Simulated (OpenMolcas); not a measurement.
# Mn²⁺ in SrF2: CASSCF and CASPT2 levels and susceptibility, part 2 of 2

Which state of Mn²⁺ lies lowest among these ligands, how large is the field, and what χT follows?

OpenMolcas 26.06; ANO-RCC-VTZP, DKH2, active space 5 electrons in 5 orbitals (3d), orbitals: per spin and parity. Surroundings: its 8 nearest fluoride ions at 2.51 Å, on the cation site of SrF2 (a = 5.796 Å). The rest of the host is ab initio model potentials to 7.6 Å and point charges beyond; the distance is set by hand, nothing relaxes, and no local charge compensation is placed. Ligand basis ANO-RCC-VDZP. Earlier steps stand in the parts before.

## Step 7: CASPT2: IPEA 0.25, imaginary shift 0.1 (closed shells correlated: 3s 3p of the metal, with ligand shells; the Frozen line counts the rest)

Contents of a.inp:

```
>>> COPY JOB001 $Project.JobIph
&CASPT2
Multistate=1 1
Frozen=6 7
IPEA=0.25
Imaginary=0.1
MaxIter=60
WThr=0.0 0.3 0.05
PrWF=0.5
NoMix
>>> COPY JOB002 $Project.JobIph
&CASPT2
Multistate=24 1 2 3 4 5 6 7 8 9 10 11 12 13 14 15 16 17 18 19 20 21 22
23 24
NoMult
Frozen=6 7
IPEA=0.25
Imaginary=0.1
MaxIter=60
WThr=0.0 0.3 0.05
PrWF=0.5
NoMix
>>> COPY JOB003 $Project.JobIph
&CASPT2
Multistate=75 1 2 3 4 5 6 7 8 9 10 11 12 13 14 15 16 17 18 19 20 21 22
23 24 25 26 27 28 29 30 31 32 33 34 35 36 37 38 39 40 41 42 43 44 45 46
47 48 49 50 51 52 53 54 55 56 57 58 59 60 61 62 63 64 65 66 67 68 69 70
71 72 73 74 75
NoMult
Frozen=6 7
IPEA=0.25
Imaginary=0.1
MaxIter=60
WThr=0.0 0.3 0.05
PrWF=0.5
NoMix
```

The log of the run:

```text
Orbital specifications:
      -----------------------

      Symmetry species                           1   2
                                                ag  au
      Frozen orbitals                            6   7
      Inactive orbitals                         17  19
      Active orbitals                            5   0
      Secondary orbitals                        58  59
      Deleted orbitals                           0   0
      Number of basis functions                 86  85
Type of calculation                        SS-CASPT2
      Fock operator                              state-specific
      IPEA shift                                 0.25
      Real shift                                 0.00
      Imaginary shift                            0.10
      The input orbitals will be transformed to quasi-canonical
Reference energy:       -1955.5931805050
      E2 (Non-variational):      -2.0675675018
      Shift correction:          -0.0012130164
      E2 (Variational):          -2.0687805182
      Total energy:           -1957.6619610231
      Residual norm:              0.0000001616
      Reference weight:           0.68996
      Contributions to the CASPT2 correlation energy
      Active & Virtual Only:         -0.0791999565
      One Inactive Excited:          -0.2375723514
      Two Inactive Excited:          -1.7507951939
::    CASPT2 Root  1     Total energy:  -1957.66196102
Orbital specifications:
      -----------------------

      Symmetry species                           1   2
                                                ag  au
      Frozen orbitals                            6   7
      Inactive orbitals                         17  19
      Active orbitals                            5   0
      Secondary orbitals                        58  59
      Deleted orbitals                           0   0
      Number of basis functions                 86  85
Type of calculation                        SS-CASPT2
      Fock operator                              state-specific
      IPEA shift                                 0.25
      Real shift                                 0.00
      Imaginary shift                            0.10
      The input orbitals will be transformed to quasi-canonical
Reference energy:       -1955.4511409325
      E2 (Non-variational):      -2.0905973398
      Shift correction:          -0.0012505280
      E2 (Variational):          -2.0918478678
      Total energy:           -1957.5429888003
      Residual norm:              0.0000002790
      Reference weight:           0.68660
      Contributions to the CASPT2 correlation energy
      Active & Virtual Only:         -0.0916749717
      One Inactive Excited:          -0.2449590649
      Two Inactive Excited:          -1.7539633032
Reference energy:       -1955.4511409318
      E2 (Non-variational):      -2.0898659228
      Shift correction:          -0.0012533533
      E2 (Variational):          -2.0911192761
      Total energy:           -1957.5422602080
      Residual norm:              0.0000002969
      Reference weight:           0.68668
      Contributions to the CASPT2 correlation energy
      Active & Virtual Only:         -0.0912869670
      One Inactive Excited:          -0.2446418449
      Two Inactive Excited:          -1.7539371110
::    CASPT2 Root  1     Total energy:  -1957.54298880
::    CASPT2 Root  2     Total energy:  -1957.54226021
::    CASPT2 Root  3     Total energy:  -1957.54263338
::    CASPT2 Root  4     Total energy:  -1957.53811378
::    CASPT2 Root  5     Total energy:  -1957.53884164
::    CASPT2 Root  6     Total energy:  -1957.53882013
::    CASPT2 Root  7     Total energy:  -1957.53913595
::    CASPT2 Root  8     Total energy:  -1957.53906860
::    CASPT2 Root  9     Total energy:  -1957.53922224
::    CASPT2 Root 10     Total energy:  -1957.51810179
::    CASPT2 Root 11     Total energy:  -1957.51764036
::    CASPT2 Root 12     Total energy:  -1957.51769205
::    CASPT2 Root 13     Total energy:  -1957.51486808
::    CASPT2 Root 14     Total energy:  -1957.51476719
::    CASPT2 Root 15     Total energy:  -1957.51488689
::    CASPT2 Root 16     Total energy:  -1957.51422755
::    CASPT2 Root 17     Total energy:  -1957.51415047
::    CASPT2 Root 18     Total energy:  -1957.46150614
::    CASPT2 Root 19     Total energy:  -1957.45634474
::    CASPT2 Root 20     Total energy:  -1957.45638051
::    CASPT2 Root 21     Total energy:  -1957.45669186
::    CASPT2 Root 22     Total energy:  -1957.45829846
::    CASPT2 Root 23     Total energy:  -1957.45886140
::    CASPT2 Root 24     Total energy:  -1957.45858099
Orbital specifications:
      -----------------------

      Symmetry species                           1   2
                                                ag  au
      Frozen orbitals                            6   7
      Inactive orbitals                         17  19
      Active orbitals                            5   0
      Secondary orbitals                        58  59
      Deleted orbitals                           0   0
      Number of basis functions                 86  85
Type of calculation                        SS-CASPT2
      Fock operator                              state-specific
      IPEA shift                                 0.25
      Real shift                                 0.00
      Imaginary shift                            0.10
      The input orbitals will be transformed to quasi-canonical
Reference energy:       -1955.3903287185
      E2 (Non-variational):      -2.0966360968
      Shift correction:          -0.0012778027
      E2 (Variational):          -2.0979138995
      Total energy:           -1957.4882426179
      Residual norm:              0.0000002636
      Reference weight:           0.68526
      Contributions to the CASPT2 correlation energy
      Active & Virtual Only:         -0.0922955886
      One Inactive Excited:          -0.2546597575
      Two Inactive Excited:          -1.7496807507
Reference energy:       -1955.3903287183
      E2 (Non-variational):      -2.0964283699
      Shift correction:          -0.0012769434
      E2 (Variational):          -2.0977053133
      Total energy:           -1957.4880340315
      Residual norm:              0.0000002666
      Reference weight:           0.68532
      Contributions to the CASPT2 correlation energy
      Active & Virtual Only:         -0.0922218474
      One Inactive Excited:          -0.2545853432
      Two Inactive Excited:          -1.7496211792
::    CASPT2 Root  1     Total energy:  -1957.48824262
::    CASPT2 Root  2     Total energy:  -1957.48803403
::    CASPT2 Root  3     Total energy:  -1957.48811361
::    CASPT2 Root  4     Total energy:  -1957.48590629
::    CASPT2 Root  5     Total energy:  -1957.48558700
::    CASPT2 Root  6     Total energy:  -1957.48586627
::    CASPT2 Root  7     Total energy:  -1957.48540581
::    CASPT2 Root  8     Total energy:  -1957.48519826
::    CASPT2 Root  9     Total energy:  -1957.48586891
::    CASPT2 Root 10     Total energy:  -1957.48518721
::    CASPT2 Root 11     Total energy:  -1957.48231866
::    CASPT2 Root 12     Total energy:  -1957.48279676
::    CASPT2 Root 13     Total energy:  -1957.48264574
::    CASPT2 Root 14     Total energy:  -1957.47558119
::    CASPT2 Root 15     Total energy:  -1957.47580320
::    CASPT2 Root 16     Total energy:  -1957.47566049
::    CASPT2 Root 17     Total energy:  -1957.47125585
::    CASPT2 Root 18     Total energy:  -1957.47136542
::    CASPT2 Root 19     Total energy:  -1957.46488241
::    CASPT2 Root 20     Total energy:  -1957.46486547
::    CASPT2 Root 21     Total energy:  -1957.46486424
::    CASPT2 Root 22     Total energy:  -1957.46051726
::    CASPT2 Root 23     Total energy:  -1957.45855718
::    CASPT2 Root 24     Total energy:  -1957.45862540
::    CASPT2 Root 25     Total energy:  -1957.45841225
::    CASPT2 Root 26     Total energy:  -1957.44719578
::    CASPT2 Root 27     Total energy:  -1957.44717374
::    CASPT2 Root 28     Total energy:  -1957.44713303
::    CASPT2 Root 29     Total energy:  -1957.44487028
::    CASPT2 Root 30     Total energy:  -1957.44467206
```

Time for this run: 12 min (1 thread of Arm Neoverse V2, shared host).

SS-CASPT2: lowest energy less the reference's lowest, -2.0688 hartree; reference weights 0.679 to 0.690.

States without spin-orbit coupling:

| state | degeneracy | E (cm-1) | free-ion L (%) |
| --- | --- | --- | --- |
| 6A1 | 1 | 0 | S (100) |
| 4T1 | 3 | 26191 | G (89) |
| 4T2 | 3 | 26956 | G (99) |
| 4E | 2 | 27024 | G (100) |
| 4A1 | 1 | 27181 | G (100) |
| 4T1 | 3 | 31637 | P (89) |
| 4T2 | 3 | 32289 | D (99) |
| 4E | 2 | 32432 | D (100) |
| 2T2 | 3 | 38151 | I (90) |
| 2T1 | 3 | 38666 | I (95) |
| 2T2 | 3 | 38747 | I (97) |
| 2A2 | 1 | 38749 | I (94) |
| 2E | 2 | 39339 | I (99) |
| 2A1 | 1 | 39427 | I (100) |
| 2T2 | 3 | 40884 | D (63) |
| 2E | 2 | 41843 | D (92) |
| 2T1 | 3 | 43256 | F (94) |
| 4A2 | 1 | 43995 | F (100) |
| 2A2 | 1 | 44212 | F (94) |
| 4T1 | 3 | 44637 | F (100) |
| 2T2 | 3 | 44648 | F (58) |
| 4T2 | 3 | 45100 | F (98) |
| 2T1 | 3 | 47142 | H (91) |
| 2E | 2 | 47668 | H (73) |

With spin-orbit coupling:

```tsv
E (cm-1)	Degeneracy	Label	2S+1	g
0	6		6	
26170	2	Γ6	4	2.94 2.94 2.94
26170	4	Γ8	4	
26200	2	Γ7	4	2.40 2.40 2.40
26200	4	Γ8	4	
26930	2	Γ6	4	2.90 2.90 2.90
26940	4	Γ8	4	
26960	4	Γ8	4	
26980	2	Γ7	4	0.73 0.73 0.73
27020	2	Γ7	4	0.99 0.99 0.99
27030	4	Γ8	4	
27030	2	Γ6	4	2.68 2.68 2.69
27180	4	Γ8	4	
31390	4	Γ8	4	
31400	2	Γ7	4	2.49 2.49 2.49
31460	4	Γ8	4	
31580	2	Γ6	4	2.49 2.49 2.49
32210	2	Γ7	4	4.26 4.26 4.26
32320	4	Γ8	4	
32390	2	Γ6	4	1.70 1.70 1.70
32460	2	Γ6	4	1.43 1.43 1.43
32550	4	Γ8	4	
32570	4	Γ8	4	
32620	2	Γ7	4	2.40 2.40 2.40
```

Powder χT (cm³ K/mol): 4.39 at 2 K, 4.39 at 5 K, 4.39 at 10 K, 4.39 at 20 K, 4.39 at 50 K, 4.39 at 100 K, 4.39 at 150 K, 4.39 at 200 K, 4.39 at 250 K, 4.39 at 300 K.

A ligand-field fit to the states below 45000 cm-1 gives 10Dq = -1828 cm-1, B = 870 cm-1 and C = 3460 cm-1 (C/B = 3.97), with a deviation of 708 cm-1.

## Step 8: The methods side by side

A. CASSCF
B. SS-CASPT2, IPEA 0.25, imaginary shift 0.1 (closed shells correlated: 3s 3p of the metal, with ligand shells; the Frozen line counts the rest)

| method | ground state | first gap with spin-orbit (cm-1) | χT at 300 K |
| --- | --- | --- | --- |
| A | 6A1 | 31151.9 | 4.39 |
| B | 6A1 | 26168.5 | 4.39 |

## Step 9: What came out

The summary covers parts 1 to 2.

| quantity | value |
| --- | --- |
| method | SS-CASPT2, IPEA 0.25, imaginary shift 0.1 (closed shells correlated: 3s 3p of the metal, with ligand shells; the Frozen line counts the rest) |
| spin-free ground state | 6A1, 1-fold in its orbital part |
| lowest level | 6-fold |
| next level | 26168.5 cm⁻¹ |
| χT at 300 K | 4.39 cm³ K/mol |
| effective moment at 300 K | 5.92 μB |

Cost by method:

| method | time of its own steps | time with the reference |
| --- | --- | --- |
| A. CASSCF | 55 s | 55 s |
| B. SS-CASPT2, IPEA 0.25, imaginary shift 0.1, +3s 3p | 12 min | 13 min |

Times are of one thread on a shared host.

**Reading.** The spin-free ground state (6A1) comes to 100 % from free-ion S terms and keeps the highest spin of the shell. χT at 300 K is 4.39, against 4.39 cm³ K/mol for the spin alone, as a half-filled shell (L = 0) has no orbital moment. An active space of the d shell alone favours high spin; real ions in strong fields can be low spin. A ligand-field fit to the states below 45000 cm-1 gives 10Dq = -1828 cm-1, B = 870 cm-1 and C = 3460 cm-1 (C/B = 3.97), with a deviation of 708 cm-1. CASPT2 does not keep the components of a term degenerate, and the means are used. With metal d orbitals alone active, the gaps between spin states are rough; where two lie within a few thousand cm-1, their order is open.
